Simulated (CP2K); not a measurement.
# GFN2-xTB run of GaH2O2F (SMILES [OH][Ga]([OH])[F])

Aim: the vertical ionisation energy of GaH2O2F at GFN2-xTB, from 2 runs. 

The calculation is run with CP2K 2026.2.

9 further runs of the same task are left out: 7 that didn't finish, 2 set aside as unsound or not needed.

**1. Starting point**

The species is GaH2O2F (6 atoms), meant as a singlet with charge 0. As SMILES, `[OH][Ga]([OH])[F]`. The coordinates come from a PBE0-D4/def2-TZVP relaxation. This is one conformer, not always the lowest.

Bond lengths: O1–Ga2 1.769 Å, Ga2–O3 1.762 Å, Ga2–F4 1.743 Å, O1–H5 0.960 Å, O3–H6 0.960 Å. Angles: O1–Ga2–O3 123.2°, O1–Ga2–F4 118.9°, O3–Ga2–F4 117.8°, Ga2–O1–H5 113.2°, Ga2–O3–H6 112.9°.

**2. The energy at GFN2-xTB**

File run.inp:

```
&GLOBAL
   PROJECT_NAME run
   RUN_TYPE ENERGY
   PRINT_LEVEL MEDIUM
&END GLOBAL

&FORCE_EVAL
   METHOD Quickstep
   &DFT
      CHARGE 0
      MULTIPLICITY 1
      &QS
         METHOD XTB
         EPS_DEFAULT 1.0E-10
         &XTB
            GFN_TYPE TBLITE
            &TBLITE
               METHOD GFN2
            &END TBLITE
            CHECK_ATOMIC_CHARGES F
         &END XTB
      &END QS
      &POISSON
         PERIODIC NONE
         POISSON_SOLVER ANALYTIC
      &END POISSON
      &SCF
         SCF_GUESS ATOMIC
         EPS_SCF 1.0E-06
         MAX_SCF 150
         ADDED_MOS 2
         &DIAGONALIZATION
            ALGORITHM STANDARD
         &END DIAGONALIZATION
         &MIXING
            METHOD DIRECT_P_MIXING
            ALPHA 0.4
         &END MIXING
      &END SCF
      &PRINT
         &MOMENTS
            PERIODIC F
            REFERENCE COM
            MAX_MOMENT 1
         &END MOMENTS
         &MO ON
            ENERGIES T
            OCCUPATION_NUMBERS T
            NDIGITS 6
            &EACH
               QS_SCF 0
            &END EACH
            ADD_LAST NUMERIC
         &END MO
         &HIRSHFELD OFF
         &END HIRSHFELD
      &END PRINT
   &END DFT
   &SUBSYS
      &CELL
         ABC [angstrom] 11.9 13 13.2
         PERIODIC NONE
      &END CELL
      &COORD
         O     -0.297200     1.351000    -0.574800
         Ga    -0.068200    -0.342400    -0.117600
         O      0.794400    -0.842300     1.335300
         F     -0.722600    -1.588800    -1.144800
         H     -0.788800     1.459000    -1.392800
         H      1.124200    -0.100400     1.848500
      &END COORD
      &TOPOLOGY
         &CENTER_COORDINATES
         &END CENTER_COORDINATES
      &END TOPOLOGY
   &END SUBSYS
&END FORCE_EVAL
```

On the command line:

```bash
$ OMP_NUM_THREADS=1 cp2k.psmp -i run.inp -o run.out
```

What it wrote (excerpt; [...] marks lines left out):

```text
CP2K| version string:                                       CP2K version 2026.2
[...]
 GLOBAL| Method name                                                        CP2K
[...]
 GLOBAL| Run type                                                         ENERGY
[...]
                             - Atoms:                                          6
[...]
                             - Spherical basis functions:                     23
[...]
 Number of electrons:                                                         24
[...]
  *** SCF run converged in    15 steps ***
[...]
  Fermi energy:                                                -0.36726031943013
[...]
 TB_DIPOLE| Moment [Debye]          0.36790110       2.41564968       0.50269839
 TB_DIPOLE| Derivative [a.u.]       0.00000000       0.00000000       0.00000000
[...]
 ENERGY| Total FORCE_EVAL ( QS ) energy [hartree]            -15.196904492031193
[...]
```

It took 0.22 s on 1 thread of Arm Neoverse V2, shared host.

**3. The doublet cation, same level**

File calc.inp:

```
&GLOBAL
 PROJECT calc
 RUN_TYPE ENERGY
 PRINT_LEVEL MEDIUM
&END

&FORCE_EVAL
 METHOD Quickstep
 &DFT
  CHARGE 1
  MULTIPLICITY 2
  UKS T
  &QS
   METHOD XTB
   EPS_DEFAULT 1.0E-10
   &XTB
    GFN_TYPE TBLITE
    &TBLITE
     METHOD GFN2
    &END
    CHECK_ATOMIC_CHARGES F
   &END
  &END
  &POISSON
   PERIODIC NONE
   POISSON_SOLVER ANALYTIC
  &END
  &SCF
   SCF_GUESS ATOMIC
   EPS_SCF 1.0E-06
   MAX_SCF 150
   ADDED_MOS 4
   &DIAGONALIZATION
    ALGORITHM STANDARD
   &END
   &MIXING
    METHOD DIRECT_P_MIXING
    ALPHA 0.4
   &END
   &SMEAR ON
    METHOD FERMI_DIRAC
    ELECTRONIC_TEMPERATURE [K] 300
    FIXED_MAGNETIC_MOMENT 1.0
   &END
  &END
  &PRINT
   &MOMENTS
    PERIODIC F
    REFERENCE COM
    MAX_MOMENT 1
   &END
   &MO ON
    ENERGIES T
    OCCUPATION_NUMBERS T
    NDIGITS 6
    &EACH
     QS_SCF 0
    &END
    ADD_LAST NUMERIC
   &END
   &HIRSHFELD OFF
   &END
  &END
 &END
 &SUBSYS
  &CELL
   ABC [angstrom] 11.9 13 13.2
   PERIODIC NONE
  &END
  &COORD
   O     -0.297200     1.351000    -0.574800
   Ga    -0.068200    -0.342400    -0.117600
   O      0.794400    -0.842300     1.335300
   F     -0.722600    -1.588800    -1.144800
   H     -0.788800     1.459000    -1.392800
   H      1.124200    -0.100400     1.848500
  &END
  &TOPOLOGY
   &CENTER_COORDINATES
   &END
  &END
 &END
&END
```

On the command line:

```bash
$ OMP_NUM_THREADS=1 cp2k.psmp calc.inp > calc.out
```

What it wrote (excerpt; [...] marks lines left out):

```text
CP2K| version string:                                       CP2K version 2026.2
[...]
 GLOBAL| Method name                                                        CP2K
[...]
 GLOBAL| Run type                                                         ENERGY
[...]
                             - Atoms:                                          6
[...]
                             - Spherical basis functions:                     23
[...]
 Number of electrons:                                                         12
[...]
  *** SCF run converged in    28 steps ***
[...]
  Fermi energy:                                                -0.69622524004153
[...]
 TB_DIPOLE| Moment [Debye]          0.50704567       3.26096871       0.69574718
 TB_DIPOLE| Derivative [a.u.]       0.00000000       0.00000000       0.00000000
[...]
 ENERGY| Total FORCE_EVAL ( QS ) energy [hartree]            -14.569253839178568
[...]
```

Run time: 0.26 s. Hardware: 1 thread of Arm Neoverse V2, shared host.

**4. Summary of results**

Level: GFN2-xTB.

| quantity | value |
| --- | --- |
| singlet GaH2O2F: total energy | -15.19690 Eh |
| singlet GaH2O2F: dipole moment (from atomic charges alone) | 2.49 D |
| singlet GaH2O2F: HOMO energy | -13.56 eV |
| singlet GaH2O2F: LUMO energy | -9.10 eV |
| singlet GaH2O2F: HOMO–LUMO gap | 4.47 eV |
| singlet GaH2O2F: dispersion energy | -5.44 kJ/mol |
| doublet cation: total energy | -14.56925 Eh |
| doublet cation: HOMO energy (highest over α and β) | -20.71 eV |
| doublet cation: LUMO energy (lowest over α and β) | -20.59 eV |
| doublet cation: dispersion energy | -4.68 kJ/mol |
| vertical ionisation energy (to the doublet cation) | 17.079 eV |

Removing an electron at fixed nuclei costs 17.08 eV (1648 kJ/mol). No empirical shift is applied, and without it xTB methods put this difference several eV too high. The dipole (singlet GaH2O2F) comes from point charges on the atoms alone, without atomic dipoles, so it is partial.
